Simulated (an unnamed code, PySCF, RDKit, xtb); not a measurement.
# Solving Si2ClOF, step by step, part 2 of 2

Only the formula Si2ClOF is given. Aim: find the structure of lowest free energy at 298.15 K, then its properties.

xtb, the unnamed code and PySCF; isolated molecules. The steps go on from the part before.

## 13. Density, orbitals and dipole (PBE0/def2-TZVPD)

File input.yaml:

```yaml
crystal:
  periodic: [false, false, false]
  atoms:
    - {symbol: Cl, position_ang: [1.203070, -1.754714, -1.117363]}
    - {symbol: F, position_ang: [0.257297, 1.483578, 2.028334]}
    - {symbol: O, position_ang: [-0.370146, 0.549673, -0.245892]}
    - {symbol: Si, position_ang: [-1.030706, 0.817648, 1.267172]}
    - {symbol: Si, position_ang: [0.420144, 0.141935, -1.656300]}
basis:
  gaussian: {orbitals: def2-TZVPD}
total_charge: 0
hamiltonian: {xc: pbe0}
output: {forces: true, orbitals: {seedname: orbitals}}
```

Launch:

```bash
$ dft run input.yaml --threads 1 --pin off --max-ram 2610MiB --events-out events.jsonl --progress --plain --runs-dir runs
```

Standard output, cut to the lines that bear on the results:

```text
Warning: RAYON_NUM_THREADS=1 ignored (pool sized by the plan → 1); use --threads N
Functional definition: PBE0
  name "PBE0"
[...]
1281 factors; their error is unknown
[...]
mean field -33033.09450519 eV, -1213.9438324300 hartree, gradient 1.4e-5 eV, S^2 0.000000; 0 other end points of the search recorded, 0 dependent functions left out
[...]
reference -33033.09455059 eV, -1213.9438340985 hartree; 31, 31 occupied and 181, 181 virtual orbitals, 1281 factors
Total energy: -33033.09455059 eV, -1213.9438340985 hartree
Atom 0 at     1.203070    -1.754714    -1.117363 Å, force    -0.121210     0.309487    -0.117022 eV/Å
Atom 1 at     0.257297     1.483578     2.028334 Å, force    -0.637520    -0.320103    -0.365612 eV/Å
Atom 2 at    -0.370146     0.549673    -0.245892 Å, force     0.048344    -0.052839     0.039848 eV/Å
Atom 3 at    -1.030706     0.817648     1.267172 Å, force     0.959881     0.202162    -0.360884 eV/Å
Atom 4 at     0.420144     0.141935    -1.656300 Å, force    -0.249495    -0.138707     0.803671 eV/Å
Dipole moment:    -0.263673     0.134513    -0.128893 e Å
```

It took 29 s on 1 thread of AMD EPYC (Zen 3), shared host; peak memory 0.56 GiB.

## 14. Frequencies after a tight-binding relaxation (GFN2-xTB)

File start.xyz:

```xyz
5
c962
Cl     1.203070    -1.754714    -1.117363
F      0.257297     1.483578     2.028334
O     -0.370146     0.549673    -0.245892
Si    -1.030706     0.817648     1.267172
Si     0.420144     0.141935    -1.656300
```

Launch:

```bash
$ xtb start.xyz --gfn 2 --ohess tight
```

Standard output, cut to the lines that bear on the results:

```text
* xtb version 6.7.1
[...]
          :  # basis functions                  38          :
[...]
          :  # electrons                        28          :
[...]
          :  Hamiltonian                  GFN2-xTB          :
[...]
          :  net charge                          0          :
          :  unpaired electrons                  0          :
[...]
   *** convergence criteria satisfied after 16 iterations ***
[...]
   *** GEOMETRY OPTIMIZATION CONVERGED AFTER 12 ITERATIONS ***
[...]
   *** convergence criteria satisfied after 3 iterations ***
[...]
         ::                     SUMMARY                     ::
         :::::::::::::::::::::::::::::::::::::::::::::::::::::
         :: total energy             -16.940955013034 Eh    ::
         :: gradient norm              0.000249549528 Eh/a0 ::
         :: HOMO-LUMO gap              3.093105239312 eV    ::
         ::.................................................::
         :: SCC energy               -16.982787365898 Eh    ::
         :: -> isotropic ES            0.047953516899 Eh    ::
         :: -> anisotropic ES         -0.007146820219 Eh    ::
         :: -> anisotropic XC         -0.013414794475 Eh    ::
         :: -> dispersion             -0.004601825457 Eh    ::
         :: repulsion energy           0.041832352864 Eh    ::
         :: add. restraining           0.000000000000 Eh    ::
         :: total charge               0.000000000000 e     ::
         :::::::::::::::::::::::::::::::::::::::::::::::::::::
[...]
        14        2.0000           -0.3651240              -9.9355 (HOMO)
        15                         -0.2514543              -6.8424 (LUMO)
[...]
     #   Z          covCN         q      C6AA      α(0)
     1  17 Cl       0.802    -0.313   109.081    15.977
     2   9 F        0.704    -0.292    12.237     4.130
     3   8 O        1.540    -0.402    20.978     6.179
     4  14 Si       1.530     0.514   183.340    28.859
     5  14 Si       1.627     0.493   181.416    28.651
[...]
          | TOTAL ENERGY              -16.940955013050 Eh   |
          | TOTAL ENTHALPY            -16.925197818779 Eh   |
          | TOTAL FREE ENERGY         -16.965423792637 Eh   |
          | GRADIENT NORM               0.000249464075 Eh/α |
[...]
```

## 15. Electronic excitations (TD-CAM-B3LYP/def2-SVPD)

An in-house driver calls PySCF's response routines at TD-CAM-B3LYP/def2-SVPD; it has no typed input.

Standard output:

```text
coarse grid: 7048 points
cycle   1  E = -1213.6269135264  dE =  2.904e-01  |g| = 8.897e-01  |ddm| = 2.768e+00
cycle   2  E = -1213.4425028851  dE =  1.844e-01  |g| = 1.367e+00  |ddm| = 1.770e+00
cycle   3  E = -1213.7849715433  dE = -3.425e-01  |g| = 1.092e-01  |ddm| = 9.079e-01
cycle   4  E = -1213.7873761623  dE = -2.405e-03  |g| = 5.579e-02  |ddm| = 1.657e-01
cycle   5  E = -1213.7879649804  dE = -5.888e-04  |g| = 1.573e-02  |ddm| = 4.845e-02
cycle   6  E = -1213.7880132085  dE = -4.823e-05  |g| = 3.389e-03  |ddm| = 1.600e-02
cycle   7  E = -1213.7880164601  dE = -3.252e-06  |g| = 6.260e-04  |ddm| = 6.526e-03
final grid: 58416 points
cycle   8  E = -1213.9345591403  dE = -5.178e-06  |g| = 1.520e-03  |ddm| = 1.474e-02
cycle   9  E = -1213.9345591663  dE = -2.599e-08  |g| = 1.592e-03  |ddm| = 3.043e-03
cycle  10  E = -1213.9345596360  dE = -4.697e-07  |g| = 2.752e-04  |ddm| = 1.335e-03
cycle  11  E = -1213.9345596498  dE = -1.388e-08  |g| = 8.326e-05  |ddm| = 3.074e-04
cycle  12  E = -1213.9345596515  dE = -1.657e-09  |g| = 3.565e-05  |ddm| = 1.136e-04
cycle  13  E = -1213.9345596518  dE = -2.710e-10  |g| = 1.108e-05  |ddm| = 3.977e-05
converged SCF energy = -1213.9345596518

Static polarisability (au): isotropic 74.146, principal 60.271 73.295 88.873

Singlet excitations
state   eV       nm        f      main configurations
  1   4.3786    283.2   0.05291   H->L 0.93
  2   5.0344    246.3   0.10215   H->L+1 0.88, H-1->L+1 0.10
  3   5.6173    220.7   0.00760   H-2->L 0.54, H-1->L 0.41
  4   5.8659    211.4   0.01424   H-1->L 0.46, H-2->L 0.42
  5   6.0046    206.5   0.04077   H-1->L+1 0.83, H->L+1 0.09
  6   6.3644    194.8   0.00313   H-3->L 0.82
  7   6.9772    177.7   0.31001   H->L+2 0.76
  8   7.0980    174.7   0.17272   H-2->L+1 0.71

Triplet excitations (Tamm-Dancoff, eV): 2.6980 3.0666 5.2173
```

The roots found:

```csv
excited state,energy (eV),strength
1,4.379,0.0529
2,5.034,0.1022
3,5.617,0.0076
4,5.866,0.0142
5,6.005,0.0408
6,6.364,0.0031
7,6.977,0.3100
8,7.098,0.1727
```

## 16. NMR shieldings (GIAO PBE0/pcSseg-1)

An in-house driver calls PySCF's response routines at GIAO PBE0/pcSseg-1; it has no typed input.

Standard output:

```text
coarse grid: 7048 points
cycle   1  E = -1213.5613232826  dE =  3.951e-01  |g| = 9.351e-01  |ddm| = 2.253e+00
cycle   2  E = -1213.1401416477  dE =  4.212e-01  |g| = 1.753e+00  |ddm| = 1.521e+00
cycle   3  E = -1213.7151656887  dE = -5.750e-01  |g| = 1.990e-01  |ddm| = 1.010e+00
cycle   4  E = -1213.7228357936  dE = -7.670e-03  |g| = 9.115e-02  |ddm| = 2.152e-01
cycle   5  E = -1213.7242041632  dE = -1.368e-03  |g| = 2.059e-02  |ddm| = 5.373e-02
cycle   6  E = -1213.7242887329  dE = -8.457e-05  |g| = 5.486e-03  |ddm| = 2.129e-02
cycle   7  E = -1213.7242944959  dE = -5.763e-06  |g| = 1.018e-03  |ddm| = 5.384e-03
final grid: 58416 points
cycle   8  E = -1213.7654228126  dE = -7.862e-06  |g| = 8.286e-03  |ddm| = 8.839e-03
cycle   9  E = -1213.7653940151  dE =  2.880e-05  |g| = 1.478e-02  |ddm| = 1.165e-02
cycle  10  E = -1213.7654335898  dE = -3.957e-05  |g| = 1.028e-03  |ddm| = 8.243e-03
cycle  11  E = -1213.7654337551  dE = -1.653e-07  |g| = 2.881e-04  |ddm| = 7.767e-04
cycle  12  E = -1213.7654337703  dE = -1.526e-08  |g| = 4.438e-05  |ddm| = 2.108e-04
cycle  13  E = -1213.7654337705  dE = -2.267e-10  |g| = 1.833e-05  |ddm| = 3.604e-05
converged SCF energy = -1213.7654337705

GIAO shielding tensors (ppm)
atom      isotropic    diamagn.    paramagn.     s11        s22        s33       span
  0 Cl     458.016    1149.377    -691.361    -95.913    519.686    950.274   1046.187
  1 F      116.609     473.407    -356.797   -162.350    176.069    336.109    498.459
  2 O      -47.973     399.513    -447.485   -188.864   -127.298    172.244    361.108
  3 Si     318.503     875.660    -557.157     99.964    346.084    509.462    409.499
  4 Si     209.736     874.944    -665.208   -102.145    300.431    430.922    533.067
```

Isotropic shieldings (absolute, not shifts):

```csv
atoms,shielding (ppm)
Cl1,458.0
F2,116.6
O3,-48.0
Si4,318.5
Si5,209.7
```

## 17. The cation at the same geometry (PBE0/def2-TZVPD)

File input.yaml:

```yaml
crystal:
  periodic: [false, false, false]
  atoms:
    - symbol: Cl
      position_ang: [1.203070, -1.754714, -1.117363]
    - symbol: F
      position_ang: [0.257297, 1.483578, 2.028334]
    - symbol: O
      position_ang: [-0.370146, 0.549673, -0.245892]
    - symbol: Si
      position_ang: [-1.030706, 0.817648, 1.267172]
    - symbol: Si
      position_ang: [0.420144, 0.141935, -1.656300]
basis:
  gaussian: {orbitals: def2-TZVPD}
total_charge: 1
magnetization: {spin_polarized: true, initial_magnetization: 1}
hamiltonian: {xc: pbe0}
```

Launch:

```bash
$ dft run input.yaml --threads 1 --pin off --max-ram 2610MiB --events-out events.jsonl --progress --plain --runs-dir runs
```

Standard output:

```text
Warning: RAYON_NUM_THREADS=1 ignored (pool sized by the plan → 1); use --threads N
Functional definition: PBE0
  name "PBE0"
  parameter a = 0.25
  parameter kappa = 0.804
  parameter beta = 0.06672455060314922
  exchange = (1 - a)*pbe_x(kappa = kappa, mu = beta*pi^2/3) + a*exact_x
  correlation = pbe_c(beta = beta)
1281 factors; their error is unknown
mean field evaluation 1: about -33006.3758 eV, gradient 7.2e1 eV
mean field evaluation 2: about -32878.5216 eV, gradient 1.7e2 eV
mean field evaluation 4: about -33020.6060 eV, gradient 2.1e1 eV
mean field evaluation 8: about -33023.5770 eV, gradient 5.1e-1 eV
mean field evaluation 16: about -33023.6375 eV, gradient 5.1e-3 eV
mean field -33023.63752896 eV, -1213.5962949638 hartree, gradient 2.2e-5 eV, S^2 0.761549; 0 other end points of the search recorded, 0 dependent functions left out
reference -33023.63757338 eV, -1213.5962965962 hartree; 31, 30 occupied and 181, 182 virtual orbitals, 1281 factors
Total energy: -33023.63757338 eV, -1213.5962965962 hartree
```

It took 49 s on 1 thread of AMD EPYC (Zen 3), shared host; peak memory 0.68 GiB.

Difference from the parent: 9.46 eV.

## 18. The anion at the same geometry (PBE0/def2-TZVPD)

File input.yaml:

```yaml
crystal:
  periodic: [false, false, false]
  atoms:
    - {symbol: Cl, position_ang: [1.203070, -1.754714, -1.117363]}
    - {symbol: F, position_ang: [0.257297, 1.483578, 2.028334]}
    - {symbol: O, position_ang: [-0.370146, 0.549673, -0.245892]}
    - {symbol: Si, position_ang: [-1.030706, 0.817648, 1.267172]}
    - {symbol: Si, position_ang: [0.420144, 0.141935, -1.656300]}
basis:
  gaussian:
    orbitals: def2-TZVPD
total_charge: -1
magnetization:
  spin_polarized: true
  initial_magnetization: 1
hamiltonian:
  xc: pbe0
scf:
  lower_state_search: "off"
```

Launch:

```bash
$ dft run input.yaml --threads 1 --pin off --max-ram 2610MiB --events-out events.jsonl --progress --plain --runs-dir runs
```

Standard output, cut to the lines that bear on the results:

```text
Warning: RAYON_NUM_THREADS=1 ignored (pool sized by the plan → 1); use --threads N
Functional definition: PBE0
  name "PBE0"
[...]
1281 factors; their error is unknown
[...]
mean field -33033.88023697 eV, -1213.9727075404 hartree, gradient 4.5e-6 eV, S^2 0.761790; 0 other end points of the search recorded, 0 dependent functions left out
reference -33033.88027512 eV, -1213.9727089425 hartree; 32, 31 occupied and 180, 181 virtual orbitals, 1281 factors
Total energy: -33033.88027512 eV, -1213.9727089425 hartree
Checks for a lower state left out: stability, starts, cluster_reference, orbital_swaps, neighbouring_geometries, increment
```

Run time: 33 s. Hardware: 1 thread of AMD EPYC (Zen 3), shared host; peak memory 0.59 GiB.

Parent less the species with the added electron: 0.79 eV.

## 19. The triplet at the same geometry (PBE0/def2-TZVPD)

File input.yaml:

```yaml
crystal:
  periodic: [false, false, false]
  atoms:
    - symbol: Cl
      position_ang: [1.203070, -1.754714, -1.117363]
    - symbol: F
      position_ang: [0.257297, 1.483578, 2.028334]
    - symbol: O
      position_ang: [-0.370146, 0.549673, -0.245892]
    - symbol: Si
      position_ang: [-1.030706, 0.817648, 1.267172]
    - symbol: Si
      position_ang: [0.420144, 0.141935, -1.656300]
basis:
  gaussian:
    orbitals: def2-TZVPD
magnetization:
  spin_polarized: true
  initial_magnetization: 2
hamiltonian:
  xc: {name: PBE0}
```

Launch:

```bash
$ dft run input.yaml --threads 1 --pin off --max-ram 2610MiB --events-out events.jsonl --progress --plain --runs-dir runs
```

Standard output:

```text
Warning: RAYON_NUM_THREADS=1 ignored (pool sized by the plan → 1); use --threads N
Functional definition: PBE0
  name "PBE0"
  parameter a = 0.25
  parameter kappa = 0.804
  parameter beta = 0.06672455060314922
  exchange = (1 - a)*pbe_x(kappa = kappa, mu = beta*pi^2/3) + a*exact_x
  correlation = pbe_c(beta = beta)
1281 factors; their error is unknown
mean field evaluation 1: about -33023.1274 eV, gradient 4.6e1 eV
mean field evaluation 2: about -32988.8723 eV, gradient 1.0e2 eV
mean field evaluation 4: about -33030.1504 eV, gradient 9.7e0 eV
mean field evaluation 8: about -33030.4527 eV, gradient 2.1e-1 eV
mean field evaluation 16: about -33030.5097 eV, gradient 1.3e-3 eV
mean field -33030.50968632 eV, -1213.8488420888 hartree, gradient 8.3e-5 eV, S^2 2.003964; 0 other end points of the search recorded, 0 dependent functions left out
reference -33030.50973123 eV, -1213.8488437390 hartree; 32, 30 occupied and 180, 182 virtual orbitals, 1281 factors
Total energy: -33030.50973123 eV, -1213.8488437390 hartree
```

Run time: 47 s. Hardware: 1 thread of AMD EPYC (Zen 3), shared host; peak memory 0.68 GiB.

It lies 2.58 eV above the singlet.

## 20. Stability of the closed-shell solution (PBE0/def2-SVP)

File job.py:

```python
from pyscf import gto, dft

system = gto.M(
    atom=[
    ('Cl', (1.203070, -1.754714, -1.117363)),
    ('F', (0.257297, 1.483578, 2.028334)),
    ('O', (-0.370146, 0.549673, -0.245892)),
    ('Si', (-1.030706, 0.817648, 1.267172)),
    ('Si', (0.420144, 0.141935, -1.656300)),
],
    charge=0,
    basis='def2-svp',
    verbose=3,
    max_memory=1860,
    spin=0,
)

mf = dft.RKS(system)
mf.xc = 'pbe0'
mf = mf.density_fit(auxbasis='def2-universal-jkfit')
mf.max_cycle = 100
mf.grids.level = 3
mf.kernel()
if not mf.converged:
    mf = mf.newton().run(mf.mo_coeff, mf.mo_occ)

e_tot = mf.e_tot
print('E(%s) = %.9f' % ('PBE0', e_tot))
mo_i, mo_e, stable_i, stable_e = mf.stability(internal=True, external=True, return_status=True)
print('stable: internal', stable_i, 'external', stable_e)
```

Launch:

```bash
$ OMP_NUM_THREADS=1 python job.py
```

Standard output:

```text
converged SCF energy = -1213.35098554271
E(PBE0) = -1213.350985543
<class 'pyscf.df.df_jk.DFRKS'> wavefunction is stable in the internal stability analysis
<class 'pyscf.df.df_jk.DFRKS'> wavefunction is stable in the real -> complex stability analysis
<class 'pyscf.df.df_jk.DFRKS'> wavefunction is stable in the RHF/RKS -> UHF/UKS stability analysis
stable: internal True external True
```

## 21. Summary of results

This closing draws on all 2 parts.

| quantity | value |
| --- | --- |
| lowest structure found | [F][Si][O][Si][Cl] ‡, singlet, C1 |
| next finalist | O=[Si](F)[Si]Cl, singlet, 47.9 kcal/mol higher in G |
| share at equilibrium, among the finalists | 100.0 % |
| funnel | 21 starts, 10 minima at GFN2-xTB, 11 screening runs, 3 relaxed, 2 ranked |
| harmonic wavenumbers, lowest and highest (B3LYP-D3(BJ)/def2-SVP) | 26 and 1030 cm⁻¹ |
| rotational constants, same geometry | 0.182, 0.03856, 0.03533 cm⁻¹ |
| dipole moment (PBE0/def2-TZVPD) | 1.55 D |
| HOMO energy (PBE0/def2-TZVPD) | -7.59 eV |
| LUMO energy (PBE0/def2-TZVPD) | -2.46 eV |
| HOMO–LUMO gap (PBE0/def2-TZVPD) | 5.13 eV |
| lowest excitation (TD-CAM-B3LYP/def2-SVPD) | 4.38 eV (f = 0.053) |
| strongest of the states computed, same level | 6.98 eV (f = 0.310) |
| lowest triplet excitation, same level, Tamm-Dancoff | 2.70 eV |
| vertical ionisation energy | 9.46 eV |
| vertical electron affinity | 0.79 eV |
| vertical triplet less singlet | +2.58 eV |

**Reading.** `[F][Si][O][Si][Cl]` ‡ comes out lowest. It came from a random start; the drawn patterns missed it. The margin of 47.9 kcal/mol over the next finalist is beyond the usual error of the last level; it says nothing of structures that weren't ranked. GFN2-xTB, HF/STO-3G, r2SCAN-D4/def2-SVP, B3LYP-D3(BJ)/def2-SVP, HF/def2-SVP and MP2/def2-SVP already put its bonding pattern lowest among the structures in one piece. A large T1 diagnostic among the finalists warns that one reference determinant may not suffice. It concerns: the finalist O=[Si](F)[Si]Cl (singlet). A candidate that fell apart on refinement lay below the next finalist; fragments are not ranked, and their entropy would favour them further. Lowest found is not proven lowest: the search is finite, and each finalist counts with one conformer.

‡ marks the bonded skeleton alone, with all bonds drawn single: no Lewis structure was assigned that passes a check against the bond lengths.
